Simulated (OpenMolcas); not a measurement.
# SnSiH4OF (SMILES [F][SnH][O][SiH3]), step by step, part 2 of 4

OpenMolcas 26.06. Earlier steps stand in the parts before.

## Step 4: An energy scan at CASPT2(3,3)/ANO-RCC-VDZP (DKH2, RICD fitting, ipea shift 0.25 Eh, pt2 variant SS) (run 3)

Input file step3.inp:

```
>>> COPY $CurrDir/step2.RasOrb $Project.RasOrb
>>> ForEach K in (1, 2, 3, 4, 5, 6, 7, 8, 9)

&GATEWAY
  Coord
  $CurrDir/point$K.xyz
  Basis
  ANO-RCC-VDZP
  Group
  NoSym
  RICD

&SEWARD

&RASSCF
  FileOrb
  $Project.RasOrb
  Spin
  2
  Nactel
  3 0 0
  Inactive
  41
  Ras2
  3
  OrbListing
  Nothing

&CASPT2
  Imaginary
  0.2
  Frozen
  25
>>> EndDo
```

The run is started by

```sh
$ export MOLCAS_MEM=1860
$ pymolcas step3.inp > step3.log
```

The log of the run:

```text
--- Start Module: gateway ---

                                              &GATEWAY

                       available to each process: 1.9 GB of memory, 1 thread

++    Symmetry information:
      ---------------------

                    Character Table for C1

                             E
                    a        1  x, y, xy, Rz, z, xz, Ry, yz, Rx, I
--

++    Basis set information:
      ----------------------

      Basis set label: F.ANO-RCC...3S2P1D.

      Electronic valence basis set:
      ------------------
      Associated Effective Charge   9.000000 au
      Associated Actual Charge      9.000000 au
      Nuclear Model: Point charge

      Shell  nPrim  nBasis  Cartesian Spherical Contaminant
         s      14       3        X
         p       9       2        X
         d       4       1                 X

      Basis set label: SN.ANO-RCC...6S5P3D1F.

      Electronic valence basis set:
      ------------------
      Associated Effective Charge  50.000000 au
      Associated Actual Charge     50.000000 au
      Nuclear Model: Point charge

      Shell  nPrim  nBasis  Cartesian Spherical Contaminant
         s      22       6        X
         p      19       5        X
         d      13       3                 X
         f       5       1                 X

      Basis set label: O.ANO-RCC...3S2P1D.

      Electronic valence basis set:
      ------------------
      Associated Effective Charge   8.000000 au
      Associated Actual Charge      8.000000 au
      Nuclear Model: Point charge

      Shell  nPrim  nBasis  Cartesian Spherical Contaminant
         s      14       3        X
         p       9       2        X
         d       4       1                 X

      Basis set label: SI.ANO-RCC...4S3P1D.

      Electronic valence basis set:
      ------------------
      Associated Effective Charge  14.000000 au
      Associated Actual Charge     14.000000 au
      Nuclear Model: Point charge

      Shell  nPrim  nBasis  Cartesian Spherical Contaminant
         s      17       4        X
         p      12       3        X
         d       5       1                 X

      Basis set label: H.ANO-RCC...2S1P.

      Electronic valence basis set:
      ------------------
      Associated Effective Charge   1.000000 au
      Associated Actual Charge      1.000000 au
      Nuclear Model: Point charge

      Shell  nPrim  nBasis  Cartesian Spherical Contaminant
         s       8       2        X
         p       4       1        X
--

++    Molecular structure info:
      -------------------------

                    ************************************************
                    **** Cartesian Coordinates / bohr, angstrom ****
                    ************************************************

     Center  Label                x              y              z                     x              y              z
        1      F1              -3.229255       3.329497       1.666502             -1.708848       1.761894       0.881875
        2      SN2             -0.986906       3.599350      -1.194165             -0.522248       1.904694      -0.631925
        3      O3               0.204945       0.131325      -1.573811              0.108452       0.069494      -0.832825
[... 4 lines of this table left out ...]
        8      H8               2.322005      -1.176744       2.620247              1.228752      -0.622706       1.386575

                    ***************************************
                    *    InterNuclear Distances / bohr    *
                    ***************************************

               1 F1            2 SN2           3 O3            4 SI4           5 H5            6 H6
    1 F1       0.000000
    2 SN2      3.644773        0.000000
    3 O3       5.702777        3.686711        0.000000
    4 SI4      7.179436        6.331874        3.099682        0.000000
    5 H5       5.297400        2.963091        5.315994        8.309983        0.000000
    6 H6       9.838453        8.344025        4.799392        2.808036       10.011814        0.000000
    7 H7       7.540312        7.741782        4.858025        2.808191        9.296235        4.577103
    8 H8       7.213343        6.950518        4.876793        2.814686        9.558599        4.571790

               7 H7            8 H8
    7 H7       0.000000
    8 H8       4.570350        0.000000

                    *******************************************
                    *    InterNuclear Distances / angstrom    *
                    *******************************************

               1 F1            2 SN2           3 O3            4 SI4           5 H5            6 H6
    1 F1       0.000000
    2 SN2      1.928731        0.000000
    3 O3       3.017780        1.950923        0.000000
    4 SI4      3.799194        3.350683        1.640281        0.000000
    5 H5       2.803263        1.568000        2.813103        4.397454        0.000000
    6 H6       5.206285        4.415468        2.539729        1.485949        5.298024        0.000000
    7 H7       3.990161        4.096774        2.570756        1.486031        4.919356        2.422099
    8 H8       3.817137        3.678056        2.580688        1.489468        5.058193        2.419287

               7 H7            8 H8
    7 H7       0.000000
    8 H8       2.418525        0.000000

[... 152 lines left out ...]
      Convergence after 10 iterations
[... 12 lines left out ...]
      conf/sym  111     Coeff  Weight
[... 14 lines left out ...]
      RASSCF energy for state  1                  -6638.89513261
[... 42 lines left out ...]
      Dipole Moment (debye):
[... 146 lines left out ...]
      Imaginary shift                            0.20
[... 50 lines left out ...]
      Total energy:           -6639.7813082581
[... 306 lines left out ...]
                                         RASSCF iterations: Energy and convergence statistics
[... 22 lines left out ...]
      energy=   -6638.903762
[... 13 lines left out ...]
++    Final optimization conditions:
[... 17 lines left out ...]
      Von Neumann Entropy (Root   1) =  0.60505
[... 133 lines left out ...]
 ###    WARNING: User changed nr of frozen orbitals.                         ###
[... 87 lines left out ...]
      Reference energy:       -6638.9037624055
[... 243 lines left out ...]
      Nuclear repulsion energy =  470.98636028
[... 89 lines left out ...]
      printout of CI-coefficients larger than  0.05 for root  1
[... 12 lines left out ...]
      *                                                    Final results                                                     *
[... 19 lines left out ...]
::    RASSCF root number  1 Total energy:  -6638.89875437
[... 122 lines left out ...]
      Spin density orbitals for root   1 are written to the SPDORB.1 file
[... 97 lines left out ...]
  FINAL CASPT2 RESULT:
[... 27 lines left out ...]
::    CASPT2 Root  1     Total energy:  -6639.78307140
[... 304 lines left out ...]
      Note: transformation to natural orbitals
[... 11 lines left out ...]
      Natural orbitals and occupation numbers for root  1
[... 20 lines left out ...]
      Final state energy(ies):
[... 125 lines left out ...]
      Natural orbitals for root   1 are written to the RASORB.1 file
[... 72 lines left out ...]
 Compute H0 matrices for state    1
[... 33 lines left out ...]
      Reference weight:           0.81118
[... 316 lines left out ...]
      Convergence after 12 iterations
[... 12 lines left out ...]
      conf/sym  111     Coeff  Weight
[... 16 lines left out ...]
      RASSCF energy for state  1                  -6638.87005523
[... 42 lines left out ...]
      Dipole Moment (debye):
[... 146 lines left out ...]
      Imaginary shift                            0.20
[... 49 lines left out ...]
      Total energy:           -6639.7563496734
[... 311 lines left out ...]
                                         RASSCF iterations: Energy and convergence statistics
[... 22 lines left out ...]
      energy=   -6638.869448
[... 12 lines left out ...]
++    Final optimization conditions:
[... 17 lines left out ...]
      Von Neumann Entropy (Root   1) =  0.66467
[... 133 lines left out ...]
 ###    WARNING: User changed nr of frozen orbitals.                         ###
[... 87 lines left out ...]
      Reference energy:       -6638.8694484188
[... 246 lines left out ...]
      Nuclear repulsion energy =  463.47731831
[... 89 lines left out ...]
      printout of CI-coefficients larger than  0.05 for root  1
[... 9 lines left out ...]
      *                                                    Final results                                                     *
[... 19 lines left out ...]
::    RASSCF root number  1 Total energy:  -6638.87123979
[... 122 lines left out ...]
      Spin density orbitals for root   1 are written to the SPDORB.1 file
[... 98 lines left out ...]
  FINAL CASPT2 RESULT:
[... 29 lines left out ...]
::    CASPT2 Root  1     Total energy:  -6639.75388815
[... 304 lines left out ...]
      Note: transformation to natural orbitals
[... 8 lines left out ...]
      Natural orbitals and occupation numbers for root  1
[... 20 lines left out ...]
      Final state energy(ies):
[... 124 lines left out ...]
      Natural orbitals for root   1 are written to the RASORB.1 file
[... 72 lines left out ...]
 Compute H0 matrices for state    1
[... 34 lines left out ...]
      Reference weight:           0.81193
[... 319 lines left out ...]
      Convergence after  6 iterations
[... 12 lines left out ...]
      conf/sym  111     Coeff  Weight
[... 14 lines left out ...]
      RASSCF energy for state  1                  -6638.87205968
[... 42 lines left out ...]
      Dipole Moment (debye):
[... 75 lines left out ...]
      NBO located      1.000 non-bonded electrons on atom SN2
      NBO located      1.000 non-bonded electrons on atom SN2
      NBO located      1.000 non-bonded electrons on atom SN2
      NBO located      1.000 non-bonded electrons on atom O3
      NBO located      0.939 non-bonded electrons on atom O3
      NBO located      1.002 non-bonded electrons on atom SI4
      NBO located      0.998 non-bonded electrons on atom SI4
      NBO located      1.000 non-bonded electrons on atom SI4
      NBO located      0.999 non-bonded electrons on atom SI4
      NBO located      1.000 non-bonded electrons on atom SI4
      The remaining   11.075 electrons are to be considered as diffuse
--

--

      Average orbitals are written to the RASORB file
      Natural orbitals for root   1 are written to the RASORB.1 file
      Spin density orbitals for root   1 are written to the SPDORB.1 file

--- Stop Module: rasscf /rc=_RC_ALL_IS_WELL_ ---
--- Module rasscf spent 3 seconds ---

--- Start Module: caspt2 ---

                                              &CASPT2

                       available to each process: 1.9 GB of memory, 1 thread

 ###############################################################################
 ###    WARNING: User changed nr of frozen orbitals.                         ###
 ###############################################################################

++    Wave function specifications:
      -----------------------------

      Number of closed shell electrons          32
      Number of electrons in active shells       3
      Max number of holes in RAS1 space          0
      Max number of electrons in RAS3 space      0
      Number of inactive orbitals               16
      Number of active orbitals                  3
      Number of secondary orbitals              65
      Spin quantum number                      0.5
      State symmetry                             1
      Number of CSFs                             8
      Number of CASSCF root(s) available         1
      CASPT2 state passed to geometry opt.       1
      A file JOBMIX will be created
      This is a CASSCF or RASSCF reference function
--

++    Orbital specifications:
      -----------------------

      Symmetry species                           1
                                                 a
      Frozen orbitals                           25
      Inactive orbitals                         16
      Active orbitals                            3
      Secondary orbitals                        65
      Deleted orbitals                           0
      Number of basis functions                109
--

++    CASPT2 specifications:
      ----------------------

      Type of calculation                        SS-CASPT2
      Fock operator                              state-specific
      IPEA shift                                 0.25
      Real shift                                 0.00
      Imaginary shift                            0.20
      The input orbitals will be transformed to quasi-canonical
--

--------------------------------------------------------------------------------
 Estimated memory requirements:
  POLY3 :                   250248
  RHS:                      861664
  SIGMA :                   833440
  PRPCTL:                        0
 Available workspace:    232483988

++ CASPT2 computation for group   1

********************************************************************************
 Multi-State initialization phase begins for group   1
--------------------------------------------------------------------------------
********************************************************************************
 Compute H0 matrices for state    1
--------------------------------------------------------------------------------
--------------------------------------------------------------------------------
 H0 matrices have been computed.

********************************************************************************
  CASPT2 EQUATION SOLUTION
--------------------------------------------------------------------------------

  Total nr of CASPT2 parameters:
   Before reduction:      835233
   After  reduction:      822772

 Variance of |WF0>:       4.1957811569

 The contributions to the second order correlation energy in atomic units.
-----------------------------------------------------------------------------------------------------------------------------
  IT.      VJTU        VJTI        ATVX        AIVX        VJAI        BVAT        BJAT        BJAI        TOTAL       RNORM
-----------------------------------------------------------------------------------------------------------------------------
   1    -0.000000   -0.000362   -0.000008   -0.013688   -0.015012   -0.007479   -0.050521   -0.790176   -0.877247    0.005181
   2    -0.000000   -0.000377   -0.000008   -0.013805   -0.015155   -0.007589   -0.050625   -0.790421   -0.877980    0.000789
   3    -0.000000   -0.000378   -0.000008   -0.013808   -0.015157   -0.007589   -0.050622   -0.790415   -0.877978    0.000158
   4    -0.000000   -0.000378   -0.000008   -0.013806   -0.015154   -0.007588   -0.050618   -0.790408   -0.877961    0.000030
   5    -0.000000   -0.000379   -0.000008   -0.013806   -0.015154   -0.007588   -0.050618   -0.790407   -0.877961    0.000006
   6    -0.000000   -0.000379   -0.000008   -0.013806   -0.015154   -0.007588   -0.050618   -0.790408   -0.877961    0.000001
-----------------------------------------------------------------------------------------------------------------------------

  FINAL CASPT2 RESULT:

      Reference energy:       -6638.8720596740
      E2 (Non-variational):      -0.8779612319
      Shift correction:          -0.0031461856
      E2 (Variational):          -0.8811074175
      Total energy:           -6639.7531670915
      Residual norm:              0.0000001674
      Reference weight:           0.81205

      Contributions to the CASPT2 correlation energy
      Active & Virtual Only:         -0.0075963799
      One Inactive Excited:          -0.0644246979
      Two Inactive Excited:          -0.8059401541

++ Denominators, etc.
--------------------------------------------------------------------------------------------------------------
 Report on small energy denominators, large coefficients, and large energy contributions.
CASE  SYMM ACTIVE-MIX  NON-ACTIVE INDICES          DENOMINATOR     RHS VALUE       COEFFICIENT     CONTRIBUTION
BVATP    1  Mu1.0002  Se1.045 Se1.045               1.18073257      0.03761699     -0.03243568     -0.00122013
BJAIP    1  Se1.064 In1.036 Se1.064 In1.036         2.55167552      0.07191655     -0.02858137     -0.00205547
BJAIM    1  Se1.092 In1.028 Se1.092 In1.031         6.87359398     -0.24848060      0.03608420     -0.00896622
BJAIM    1  Se1.103 In1.035 Se1.103 In1.036         6.96948476     -0.19795854      0.02838260     -0.00561858
--

   (Skipping property calculation,
    use PROP keyword to activate)
--

  Total CASPT2 energies:
::    CASPT2 Root  1     Total energy:  -6639.75316709

  A NEW JOBIPH FILE NAMED 'JOBMIX' IS PREPARED.
********************************************************************************
--- Stop Module: caspt2 /rc=_RC_ALL_IS_WELL_ ---
--- Module caspt2 spent 1 second ---

>>> END FOREACH

.##################.
.# Happy landing! #.
.##################.

    Timing: Wall=146.64 User=134.52 System=11.85
```

Wall time 2.5 min (1 thread of Intel Xeon 6975P-C (Granite Rapids), shared host); peak memory 0.37 GiB.

The scan, from its lowest point:

```csv
H5–Sn2 (Å),energy (kJ/mol)
1.568,19.0
1.742,0.0
1.917,14.4
2.178,52.5
2.526,84.6
2.962,91.5
3.485,91.0
4.182,91.5
5.227,92.9
```

(Part 2 of 4 ends here.)
